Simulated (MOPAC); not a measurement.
**CH4InO (SMILES [CH3][In][OH]) at MNDO**

What is the vertical ionisation energy of CH4InO at MNDO? 

The results are computed with MOPAC 23.2.5.

5 further runs of the same task are left out: 5 set aside as unsound or not needed.

### Step 1. The system as given

CH4InO: 7 atoms, total charge 0, spin state doublet. As SMILES, `[CH3][In][OH]`. The shape was relaxed beforehand at MNDO. This is one conformer, not always the lowest.

Bond lengths: C1–In2 2.314 Å, In2–O3 2.099 Å, C1–H4 1.095 Å, C1–H5 1.095 Å, C1–H6 1.096 Å, O3–H7 0.933 Å. Angles: C1–In2–O3 112.0°, In2–C1–H4 106.6°, In2–C1–H5 106.2°, In2–C1–H6 103.0°, In2–O3–H7 116.3°, H4–C1–H5 113.0°, H4–C1–H6 113.5°, H5–C1–H6 113.5°.

### Step 2. Vibrational wavenumbers at MNDO

Contents of ch4ino.mop:

```
THERMO(200,600,200) FORCE UHF MNDO AUX(PRECISION=9) THREADS=1
job CH4InO

C     -1.197652 1     0.605236 1    -0.238931 1
In     0.751923 1    -0.504563 1    -0.805835 1
O      1.941485 1    -0.914629 1     0.874534 1
H     -2.025355 1    -0.006150 1    -0.611924 1
H     -1.140643 1     1.587731 1    -0.718598 1
H     -1.146072 1     0.649372 1     0.855465 1
H      2.741353 1    -1.367932 1     0.714799 1
```

On the command line:

```bash
$ mopac ch4ino.mop
```

ch4ino.out (excerpt; [...] marks lines left out):

```text
MOPAC v23.2.5
MNDO CALCULATION RESULTS
[...]
           Empirical Formula: C H4 O In  =     7 atoms
      MOLECULAR POINT GROUP   :   Cs
[...]
 DIPOLE           X         Y         Z       TOTAL
 POINT-CHG.    -1.001    -3.526     0.007     3.666
 HYBRID         0.617     1.879     0.001     1.978
 SUM           -0.385    -1.647     0.009     1.691
          GRADIENT NORM =   0.13207
[...]
         ENERGY IS NOT MEANINGFULL. ZERO POINT ENERGY PRINTED
[...]
 FREQUENCY          -450.85         C 1 -- H 6         +36.1% (-99.9%)      0.3%
[...]
 FREQUENCY          -115.28         In2 -- O 3         +26.8% (-99.9%)      0.5%
[...]
 FREQUENCY          3348.42         C 1 -- H 6         +91.8% ( 97.7%)     99.5%
[...]
 FREQUENCY          3373.31         C 1 -- H 5         +49.6% ( 72.3%)     98.9%
[...]
 FREQUENCY          3392.11         C 1 -- H 4         +48.1% ( 67.7%)     99.0%
[...]
 FREQUENCY          4123.31         O 3 -- H 7         +99.6% (100.0%)     99.9%
[...]
   TEMP. (K)   PARTITION FUNCTION   H.O.F.    ENTHALPY  HEAT CAPACITY ENTROPY
                                   KCAL/MOL   CAL/MOLE    CAL/K/MOL  CAL/K/MOL
 298.00  VIB.     0.6331D+01                  1588.8868    11.0868     8.9990
         ROT.     0.6518D+05                   888.2803     2.9808    25.0089
         INT.     0.4127D+06                  2477.1671    14.0676    34.0079
         TRA.     0.1721D+28                  1480.4672     4.9680    40.8614
         TOT.                        4.966    3957.6343    19.0357    74.8693
 200.00  VIB.     0.2685D+01                   661.8439     7.6626     5.2721
         ROT.     0.3584D+05                   596.1613     2.9808    23.8202
[...]
           FORCE CONSTANT IN CARTESIAN COORDINATES (Millidynes/A)
    ATOM   CHEMICAL       X               Y               Z
   NUMBER   SYMBOL  FORCE CONSTANT  FORCE CONSTANT  FORCE CONSTANT
      1       C        2.022020        8.975564        8.916221
      2      In        1.440491        2.295663        0.109384
      3       O        9.795010        2.196313        0.038866
      4       H        0.792171        1.891731        4.552507
      5       H        0.791708        1.889262        4.555440
      6       H        0.709895        5.953555        0.671870
      7       H        9.421660        0.546344        0.036277
[...]
 * JOB ENDED NORMALLY *
[...]
```

It took 0.12 s on 1 thread of AMD EPYC 7R13 (Zen 3), shared host.

### Step 3. The singlet cation: the energy at MNDO

Contents of job.mop:

```
CHARGE=1 1SCF DISP MNDO AUX(PRECISION=6) THREADS=1
CH4InO, MNDO

C -1.197652 1 0.605236 1 -0.238931 1
In 0.751923 1 -0.504563 1 -0.805835 1
O 1.941485 1 -0.914629 1 0.874534 1
H -2.025355 1 -0.006150 1 -0.611924 1
H -1.140643 1 1.587731 1 -0.718598 1
H -1.146072 1 0.649372 1 0.855465 1
H 2.741353 1 -1.367932 1 0.714799 1
```

On the command line:

```bash
$ mopac job.mop
```

job.out (excerpt; [...] marks lines left out):

```text
MOPAC v23.2.5
MNDO CALCULATION RESULTS
[...]
           Empirical Formula: C H4 O In  =     7 atoms
      MOLECULAR POINT GROUP   :   Cs
[...]
     SCF FIELD WAS ACHIEVED
[...]
                              SUM =        203.53860 KCAL/MOL = FINAL HEAT OF FORMATION
          TOTAL ENERGY            =       -551.27580 EV
          ELECTRONIC ENERGY       =      -1174.06321 EV
          CORE-CORE REPULSION     =        622.78741 EV
          COSMO AREA              =        106.38 SQUARE ANGSTROMS
          COSMO VOLUME            =         89.44 CUBIC ANGSTROMS
          IONIZATION POTENTIAL    =         16.115688 EV
          HOMO LUMO ENERGIES (EV) =        -16.116 -8.306
          NO. OF FILLED LEVELS    =          8
          MOLECULAR WEIGHT        =        146.8620         POINT GROUP:  Cs
[...]
                             CARTESIAN COORDINATES
   1    C       -1.197652000     0.605236000    -0.238931000
   2   In        0.751923000    -0.504563000    -0.805835000
   3    O        1.941485000    -0.914629000     0.874534000
   4    H       -2.025355000    -0.006150000    -0.611924000
   5    H       -1.140643000     1.587731000    -0.718598000
   6    H       -1.146072000     0.649372000     0.855465000
   7    H        2.741353000    -1.367932000     0.714799000
           Empirical Formula: C H4 O In  =     7 atoms
      MOLECULAR POINT GROUP   :   Cs
[...]
              NET ATOMIC CHARGES AND DIPOLE CONTRIBUTIONS
  ATOM NO.   TYPE          CHARGE      No. of ELECS.   s-Pop       p-Pop
    1          C           0.203512        3.7965     1.26681     2.52968
    2         In           0.755390        2.2446     1.47847     0.76614
    3          O          -0.373852        6.3739     1.83028     4.54358
    4          H           0.067403        0.9326     0.93260
    5          H           0.067779        0.9322     0.93222
    6          H           0.081880        0.9181     0.91812
    7          H           0.197887        0.8021     0.80211
 DIPOLE           X         Y         Z       TOTAL
 POINT-CHG.    -4.118     1.981    -1.489     4.806
 HYBRID         2.280    -1.332    -0.897     2.789
 SUM           -1.838     0.649    -2.387     3.082
[...]
 * JOB ENDED NORMALLY *
[...]
```

Wall time 0.04 s (1 thread of AMD EPYC 7R13 (Zen 3), shared host).

### Step 4. Summary of results

At MNDO:

| quantity | value |
| --- | --- |
| run 2, MNDO: heat of formation | 5.0 kcal/mol |
| run 2, MNDO: lowest harmonic wavenumber | 451i cm⁻¹ (imaginary) |
| run 2, MNDO: highest harmonic wavenumber | 4123 cm⁻¹ |
| singlet cation: total energy | -20.25901 Eh |
| singlet cation: HOMO energy | -16.12 eV |
| singlet cation: LUMO energy | -8.31 eV |
| singlet cation: HOMO–LUMO gap | 7.81 eV |
| singlet cation: heat of formation | 203.5 kcal/mol |
| vertical ionisation energy (to the singlet cation) | 8.611 eV |

In words: Removing an electron at fixed nuclei costs 8.61 eV (831 kJ/mol). Only the singlet of the ionised species was computed; a triplet could lie lower. 2 modes are imaginary (lowest 451i cm⁻¹): a higher-order saddle point.
